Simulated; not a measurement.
**CH5AgO (SMILES [CH3][Ag-][OH2+]) at HF/3-21G**

Aim: the vertical ionisation energy of CH5AgO at HF/3-21G, from 2 runs. 

Program for the calculation: unnamed code.

16 further runs of the same task are left out: 16 set aside as unsound or not needed. Runs told in other sessions of the task aren't counted.

### Step 1. The structure to begin with

CH5AgO: 8 atoms, total charge 0, spin state singlet. As SMILES, `[CH3][Ag-][OH2+]`. Geometry: relaxed at PBE0-D4/def2-TZVP. This is one conformer, not always the lowest.

Bond lengths: C1–Ag2 2.062 Å, Ag2–O3 2.270 Å, C1–H4 1.092 Å, C1–H5 1.091 Å, C1–H6 1.092 Å, O3–H7 0.962 Å, O3–H8 0.962 Å. Angles: C1–Ag2–O3 179.3°, Ag2–C1–H4 109.6°, Ag2–C1–H5 109.9°, Ag2–C1–H6 109.5°, Ag2–O3–H7 112.5°, Ag2–O3–H8 112.6°, H4–C1–H5 109.2°, H4–C1–H6 109.2°, H5–C1–H6 109.3°, H7–O3–H8 106.4°.

### Step 2. The energy at HF/3-21G

Input file input.yaml:

```yaml
basis:
  gaussian:
    orbitals: 3-21G-spherical.json
crystal:
  periodic: [false, false, false]
  atoms:
    - symbol: C
      position_ang: [-0.982700, 1.495400, -0.424800]
    - symbol: Ag
      position_ang: [0.182000, -0.107000, 0.147200]
    - symbol: O
      position_ang: [1.451400, -1.886900, 0.757600]
    - symbol: H
      position_ang: [-0.451800, 2.085500, -1.174000]
    - symbol: H
      position_ang: [-1.923600, 1.139400, -0.847900]
    - symbol: H
      position_ang: [-1.192200, 2.121700, 0.444300]
    - symbol: H
      position_ang: [0.922300, -2.630400, 1.061400]
    - symbol: H
      position_ang: [1.994700, -2.217700, 0.036200]
hamiltonian:
  xc: hf
accuracy: high
output: {orbitals: {seedname: orbitals}}
```

The basis set 3-21G is read from a file made from the Basis Set Exchange's data (not shown).

The run is started by

```sh
$ dft run input.yaml --threads 1 --pin off --max-ram 2610MiB --events-out events.jsonl --progress --plain --runs-dir runs
```

What it wrote:

```text
Warning: RAYON_NUM_THREADS=1 ignored (pool sized by the plan → 1); use --threads N
Functional definition: HF
  name "HF"
  exchange = exact_x
  correlation = 0
1393 factors; integrals over basis functions are off by at most 2.2e-8 eV
mean field evaluation 1: about -143902.8043 eV, gradient 3.9e1 eV
mean field evaluation 2: about -143903.1230 eV, gradient 3.9e1 eV
mean field evaluation 4: about -143906.2355 eV, gradient 2.1e0 eV
mean field evaluation 8: about -143906.2699 eV, gradient 2.8e-1 eV
mean field evaluation 16: about -143906.2708 eV, gradient 1.6e-8 eV
mean field -143906.27084670 eV, -5288.4579104423 hartree, gradient 7.2e-9 eV, S^2 0.000000; 0 other end points of the search recorded, 0 dependent functions left out
reference -143906.27084670 eV, -5288.4579104423 hartree; 33, 33 occupied and 31, 31 virtual orbitals, 1393 factors
Total energy: -143906.27084670 eV, -5288.4579104423 hartree
```

Run time: 1.2 s. Hardware: 1 thread of Intel Xeon 6975P-C (Granite Rapids), shared host; peak memory 0.18 GiB.

### Step 3. The doublet cation at the same level

Input file job.yaml:

```yaml
basis:
  gaussian:
    orbitals: 3-21G-spherical.json
crystal:
  periodic: [false, false, false]
  atoms:
    - {symbol: C, position_ang: [-0.982700, 1.495400, -0.424800]}
    - {symbol: Ag, position_ang: [0.182000, -0.107000, 0.147200]}
    - {symbol: O, position_ang: [1.451400, -1.886900, 0.757600]}
    - {symbol: H, position_ang: [-0.451800, 2.085500, -1.174000]}
    - {symbol: H, position_ang: [-1.923600, 1.139400, -0.847900]}
    - {symbol: H, position_ang: [-1.192200, 2.121700, 0.444300]}
    - {symbol: H, position_ang: [0.922300, -2.630400, 1.061400]}
    - {symbol: H, position_ang: [1.994700, -2.217700, 0.036200]}
total_charge: 1
magnetization:
  spin_polarized: true
  initial_magnetization: 1
hamiltonian:
  xc: hf
accuracy: high
output: {orbitals: {seedname: orbitals}}
```

The basis set 3-21G is read from a file made from the Basis Set Exchange's data (not shown).

The run is started by

```sh
$ dft run job.yaml --threads 1 --pin off --max-ram 2610MiB --events-out events.jsonl --progress --plain --runs-dir runs
```

What it wrote:

```text
Warning: RAYON_NUM_THREADS=1 ignored (pool sized by the plan → 1); use --threads N
Functional definition: HF
  name "HF"
  exchange = exact_x
  correlation = 0
1395 factors; integrals over basis functions are off by at most 2.2e-8 eV
mean field evaluation 1: about -143894.8587 eV, gradient 3.9e1 eV
mean field evaluation 2: about -143894.9843 eV, gradient 3.9e1 eV
mean field evaluation 4: about -143900.6403 eV, gradient 2.2e0 eV
mean field evaluation 8: about -143900.7418 eV, gradient 2.4e-1 eV
mean field evaluation 16: about -143900.7432 eV, gradient 2.2e-8 eV
mean field -143900.74319258 eV, -5288.2547729003 hartree, gradient 2.6e-8 eV, S^2 0.763899; 0 other end points of the search recorded, 0 dependent functions left out
reference -143900.74319258 eV, -5288.2547729003 hartree; 33, 32 occupied and 31, 32 virtual orbitals, 1395 factors
Total energy: -143900.74319258 eV, -5288.2547729003 hartree
```

Run time: 1.5 s. Hardware: 1 thread of Intel Xeon 6975P-C (Granite Rapids), shared host; peak memory 0.24 GiB.

### Step 4. Summary of results

At HF/3-21G:

| quantity | value |
| --- | --- |
| singlet CH5AgO: total energy | -5288.45791 Eh |
| singlet CH5AgO: HOMO energy | -6.78 eV |
| singlet CH5AgO: LUMO energy | 1.61 eV |
| singlet CH5AgO: HOMO–LUMO gap | 8.40 eV |
| doublet cation: total energy | -5288.25477 Eh |
| doublet cation: HOMO energy (highest over α and β) | -16.21 eV |
| doublet cation: LUMO energy (lowest over α and β) | -4.78 eV |
| doublet cation: ⟨S²⟩ | 0.764 |
| vertical ionisation energy (to the doublet cation) | 5.528 eV |

**Reading.** The vertical ionisation energy comes to 5.53 eV (127 kcal/mol). −ε(HOMO) before ionisation, 6.78 eV, is 1.26 eV above this ionisation energy. Relativity is left out (singlet CH5AgO) although the molecule holds a heavy atom. Relativity is left out (doublet cation) although the molecule holds a heavy atom.
